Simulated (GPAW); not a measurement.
NiMoIrPdW:

```xyz
5
Lattice="2.7608 0.0000 0.0000 -1.3804 2.3909 0.0000 0.0000 0.0000 11.3405" Properties=species:S:1:pos:R:3 pbc="T T T"
Ni    0.0000    0.0000    8.0423
Mo    1.3804    0.7970    3.3369
Pd    1.3804    0.7970   10.1952
Ir    0.0000    0.0000    1.2025
W     1.3804    0.7970    6.0015
```

The cell was built by a generator and needn't be a form met in nature.

```yaml
Program: GPAW 26.7.0
Task: relaxation of cell and atoms
Functional: RPBE
Potentials_or_basis: the program's PAW data sets (release 1.2.1) made for this functional
Cutoff: 600 eV
Basis: pw
k_mesh: 8 × 8 × 2
Occupations: fermi-dirac, width 0.05 eV
Spin: collinear spin, ferromagnetic start
Starting_moments: "[1.0, 1.0, 0.0, 0.6, 0.0] μB"
```

At the start: pressure 4.2 GPa; volume 14.97 Å³/atom.

Q: Where does the relaxation end?

A: Over 6 steps the energy falls by 4.2 meV/atom and the volume is 15.23 Å³/atom (+1.7 %); space group P3m1 (No. 156, to 0.05 Å); moment 0.00 μB per cell.

The path:
| step | energy change (eV) | largest force (eV/Å) | pressure (GPa) | volume (Å³) |
| --- | --- | --- | --- | --- |
| 1 | 0.0000 | 0.3265 | 4.24 | 74.86 |
| 2 | -0.0093 | 0.1775 | 3.25 | 75.11 |
| 3 | -0.0195 | 0.1249 | 0.89 | 75.78 |
| 4 | -0.0203 | 0.1164 | 0.50 | 75.92 |
| 5 | -0.0209 | 0.0390 | -0.06 | 76.14 |
| 6 | -0.0209 | 0.0179 | -0.05 | 76.16 |

Final structure:
```
Ni Mo Pd Ir W
1.0
     2.77656    0.00000    0.00000
    -1.38828    2.40457    0.00000
     0.00000    0.00000   11.40674
Ni Mo Pd Ir W
1 1 1 1 1
Direct
  0.00000 0.00000 0.70957
  0.66667 0.33333 0.29480
  0.66667 0.33333 0.89939
  0.00000 0.00000 0.10527
  0.66667 0.33333 0.52865
```

Caveat: each step starts from the last one's moments, so a moment once lost doesn't come back; the stock nickel data set gives pressures a few GPa off other programs; the real-space grid changes only in steps as the cell moves.

Run time: the RPBE cell relaxation behind this (5 atoms in its input) took 3.1 min (wall time) on 8 MPI ranks of Intel Xeon Platinum 8488C (Sapphire Rapids). The host was shared with other jobs, which can slow a run.
